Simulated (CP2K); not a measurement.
# CH4AlOS (SMILES C[O][Al][SH]) at GFN1-xTB

Aim: the vertical ionisation energy of CH4AlOS at GFN1-xTB, from 2 runs. 

Program for the calculation: CP2K 2026.2.

1 further run of the same task is left out (it didn't finish).

### Step 1. The structure to begin with

CH4AlOS has 8 atoms, charge 0, and is taken as a doublet. SMILES: `C[O][Al][SH]`. The shape is that of a PBE0-D4/def2-TZVP optimisation. This is one conformer, not always the lowest.

Bond lengths: C1–O2 1.399 Å, O2–Al3 1.681 Å, Al3–S4 2.211 Å, C1–H5 1.095 Å, C1–H6 1.097 Å, C1–H7 1.095 Å, S4–H8 1.343 Å. Angles: C1–O2–Al3 138.8°, O2–Al3–S4 117.4°, O2–C1–H5 110.0°, O2–C1–H6 112.4°, O2–C1–H7 110.0°, Al3–S4–H8 93.1°, H5–C1–H6 108.1°, H5–C1–H7 108.0°, H6–C1–H7 108.1°.

### Step 2. Energy and gradient at GFN1-xTB

mol.inp

```
&GLOBAL
  PROJECT mol
  RUN_TYPE ENERGY_FORCE
  PRINT_LEVEL MEDIUM
&END GLOBAL

&FORCE_EVAL
  METHOD QS
  &DFT
    MULTIPLICITY 2
    SPIN_POLARIZED T
    ! Quickstep
    &QS
      METHOD XTB
      EPS_DEFAULT 1.0E-10
      &XTB
        GFN_TYPE 1
        CHECK_ATOMIC_CHARGES F
      &END XTB
    &END QS
    ! isolated system
    &POISSON
      PERIODIC NONE
      POISSON_SOLVER ANALYTIC
    &END POISSON
    &SCF
      SCF_GUESS ATOMIC
      EPS_SCF 1.0E-07
      MAX_SCF 100
      &DIAGONALIZATION
        ALGORITHM STANDARD
      &END DIAGONALIZATION
      &MIXING
        METHOD BROYDEN_MIXING
        ALPHA 0.4
        NBUFFER 8
      &END MIXING
    &END SCF
    &PRINT
      &MOMENTS
        PERIODIC F
        REFERENCE COM
        MAX_MOMENT 1
      &END MOMENTS
      &MO ON
        ENERGIES T
        OCCUPATION_NUMBERS T
        NDIGITS 6
        &EACH
          QS_SCF 0
        &END EACH
        ADD_LAST NUMERIC
      &END MO
      &HIRSHFELD OFF
      &END HIRSHFELD
    &END PRINT
  &END DFT
  ! structure
  &SUBSYS
    ! vacuum box
    &CELL
      ABC 17.5 21.7 18.1
      PERIODIC NONE
    &END CELL
    &COORD
      C      0.012700     1.389900     0.390100
      O      0.731400     0.585100    -0.499900
      Al     0.776700    -1.019600    -0.998400
      S     -0.666100    -2.414800    -0.071000
      H     -0.477100     2.204100    -0.153500
      H     -0.758200     0.828800     0.931900
      H      0.691400     1.833400     1.125700
      H     -0.218700    -3.463900    -0.780800
    &END COORD
    &TOPOLOGY
      &CENTER_COORDINATES
      &END CENTER_COORDINATES
    &END TOPOLOGY
  &END SUBSYS
  &PRINT
    &FORCES ON
    &END FORCES
  &END PRINT
&END FORCE_EVAL
```

Started as:

```
$ OMP_NUM_THREADS=1 cp2k.psmp -i mol.inp -o mol.out
```

Log:

```text
CP2K| version string:                                       CP2K version 2026.2
[...]
 GLOBAL| Method name                                                        CP2K
[...]
 GLOBAL| Run type                                                   ENERGY_FORCE
[...]
                             - Atoms:                                          8
[...]
                             - Spherical basis functions:                     34
[...]
 Number of electrons:                                                         12
[...]
     1 NoMix/Diag. 0.40E+00    0.0     0.71518230       -13.8788950740 -1.39E+01
[...]
    40 Broy./Diag. 0.40E+00    0.0     0.00000005       -14.0156231137 -3.02E-07
  *** SCF run converged in    40 steps ***
[...]
 TB_DIPOLE| Moment [Debye]         -0.08407599      -1.69576887      -0.40486221
 TB_DIPOLE| Derivative [a.u.]       0.00000000       0.00000000       0.00000000
[...]
 ENERGY| Total FORCE_EVAL ( QS ) energy [hartree]            -14.015623146730794
 FORCES| Atomic forces [hartree/bohr]
 FORCES|   Atom     x               y               z               |f|
 FORCES|      1 -3.87218116E-03  1.44052157E-02  7.72308859E-03   1.67973249E-02
 FORCES|      2  4.23714340E-04  7.34023043E-03  1.70021165E-03   7.54647178E-03
 FORCES|      3  1.36899863E-02 -2.16445626E-02 -1.87412000E-02   3.17353965E-02
 FORCES|      4 -1.81998441E-03 -1.01645046E-02 -1.22656893E-03   1.03987484E-02
 FORCES|      5 -2.62373210E-03  3.37265377E-03 -3.94502181E-04   4.29119978E-03
 FORCES|      6 -2.31208333E-03 -4.72124796E-04  1.96007116E-03   3.06765548E-03
 FORCES|      7  9.52135026E-04  2.22845361E-03  3.49745887E-03   4.25497182E-03
 FORCES|      8 -4.43785467E-03  4.93463843E-03  5.48144079E-03   8.60763636E-03
 FORCES| Sum    -5.63785130E-17  2.76688394E-16  2.12503626E-16
 FORCES| Total atomic force                                       3.53401748E-16
[...]
```

It took 1 s on 1 thread of Intel Xeon Platinum 8488C (Sapphire Rapids), shared host; peak memory 0.19 GiB.

### Step 3. The singlet cation

mol.inp

```
&GLOBAL
   PROJECT mol
   RUN_TYPE ENERGY_FORCE
   PRINT_LEVEL MEDIUM
&END GLOBAL

&FORCE_EVAL
   METHOD QUICKSTEP
   &DFT
      CHARGE 1
      &QS
         METHOD XTB
         EPS_DEFAULT 1.0E-10
         &XTB
            GFN_TYPE 1
            CHECK_ATOMIC_CHARGES F
         &END XTB
      &END QS
      &POISSON
         PERIODIC NONE
         POISSON_SOLVER ANALYTIC
      &END POISSON
      &SCF
         SCF_GUESS ATOMIC
         EPS_SCF 1.0E-07
         MAX_SCF 30
         &OT
            MINIMIZER DIIS
            PRECONDITIONER FULL_ALL
         &END OT
         &OUTER_SCF
            EPS_SCF 1.0E-07
            MAX_SCF 8
         &END OUTER_SCF
      &END SCF
      &PRINT
         &MOMENTS
            PERIODIC F
            REFERENCE COM
            MAX_MOMENT 1
         &END MOMENTS
         &MO_CUBES
            NLUMO 5
            NHOMO -1
            WRITE_CUBE F
         &END MO_CUBES
         &HIRSHFELD OFF
         &END HIRSHFELD
      &END PRINT
   &END DFT
   &SUBSYS
      &CELL
         ABC 17.5 21.7 18.1
         PERIODIC NONE
      &END CELL
      &COORD
         C      0.012700     1.389900     0.390100
         O      0.731400     0.585100    -0.499900
         Al     0.776700    -1.019600    -0.998400
         S     -0.666100    -2.414800    -0.071000
         H     -0.477100     2.204100    -0.153500
         H     -0.758200     0.828800     0.931900
         H      0.691400     1.833400     1.125700
         H     -0.218700    -3.463900    -0.780800
      &END COORD
      &TOPOLOGY
         &CENTER_COORDINATES
         &END CENTER_COORDINATES
      &END TOPOLOGY
   &END SUBSYS
   &PRINT
      &FORCES ON
      &END FORCES
   &END PRINT
&END FORCE_EVAL
```

Started as:

```
$ OMP_NUM_THREADS=1 cp2k.psmp -i mol.inp > mol.out 2>&1
```

Log:

```text
CP2K| version string:                                       CP2K version 2026.2
[...]
 GLOBAL| Method name                                                        CP2K
[...]
 GLOBAL| Run type                                                   ENERGY_FORCE
[...]
                             - Atoms:                                          8
[...]
                             - Spherical basis functions:                     34
[...]
 Number of electrons:                                                         22
[...]
     1 OT DIIS     0.15E+00    0.0     0.17735076       -13.3386765416 -1.33E+01
[...]
    30 OT DIIS     0.15E+00    0.0     0.00000006       -13.5392528758 -1.23E-13
  *** SCF run converged in    30 steps ***
[...]
 TB_DIPOLE| Moment [Debye]          0.35179049      -2.00765980      -0.89466481
 TB_DIPOLE| Derivative [a.u.]       0.00000000       0.00000000       0.00000000
[...]
 ENERGY| Total FORCE_EVAL ( QS ) energy [hartree]            -13.539252875825291
 FORCES| Atomic forces [hartree/bohr]
 FORCES|   Atom     x               y               z               |f|
 FORCES|      1 -1.29544387E-02  1.64120645E-02  1.67418247E-02   2.67854818E-02
 FORCES|      2  2.52475822E-02 -2.23188892E-02 -2.96029303E-02   4.48542830E-02
 FORCES|      3 -3.07736115E-02  3.17251363E-03  2.91726140E-02   4.25220110E-02
 FORCES|      4  2.91116304E-02  4.81941280E-03 -2.53674968E-02   3.89130268E-02
 FORCES|      5 -1.44605119E-03 -2.22441812E-04 -2.88626417E-03   3.23590254E-03
 FORCES|      6 -3.90425705E-03 -7.97843178E-04  3.30464161E-03   5.17691346E-03
 FORCES|      7  2.46458458E-03 -1.44194049E-03  1.41650723E-03   3.18745388E-03
 FORCES|      8 -7.74543870E-03  3.77123823E-04  7.22110371E-03   1.05961494E-02
 FORCES| Sum    -3.38271078E-17  5.63785130E-18  6.07153217E-18
 FORCES| Total atomic force                                       3.48270310E-17
[...]
```

Run time: 1.2 s. Hardware: 1 thread of Intel Xeon Platinum 8488C (Sapphire Rapids), shared host; peak memory 0.19 GiB.

### Step 4. What came out

At GFN1-xTB:

| quantity | value |
| --- | --- |
| doublet CH4AlOS: total energy | -14.01562 Eh |
| doublet CH4AlOS: dipole moment (from atomic charges alone) | 1.75 D |
| doublet CH4AlOS: HOMO energy (highest over α and β) | -9.60 eV |
| doublet CH4AlOS: dispersion energy | -6.40 kJ/mol |
| doublet CH4AlOS: largest force on an atom | 1.632 eV/Å |
| singlet cation: total energy | -13.53925 Eh |
| singlet cation: HOMO energy | -17.51 eV |
| singlet cation: dispersion energy | -6.40 kJ/mol |
| singlet cation: largest force on an atom | 2.306 eV/Å |
| vertical ionisation energy (to the singlet cation) | 12.963 eV |

**Reading.** Removing an electron at fixed nuclei costs 12.96 eV (299 kcal/mol). The largest force (doublet CH4AlOS) is 1.63 eV/Å: the shape isn't a stationary point for this species at this level. Only the singlet of the ionised species was computed; a triplet could lie lower. No empirical shift is applied, and without it xTB methods put this difference several eV too high. The dipole (doublet CH4AlOS) comes from point charges on the atoms alone, without atomic dipoles, so it is partial.
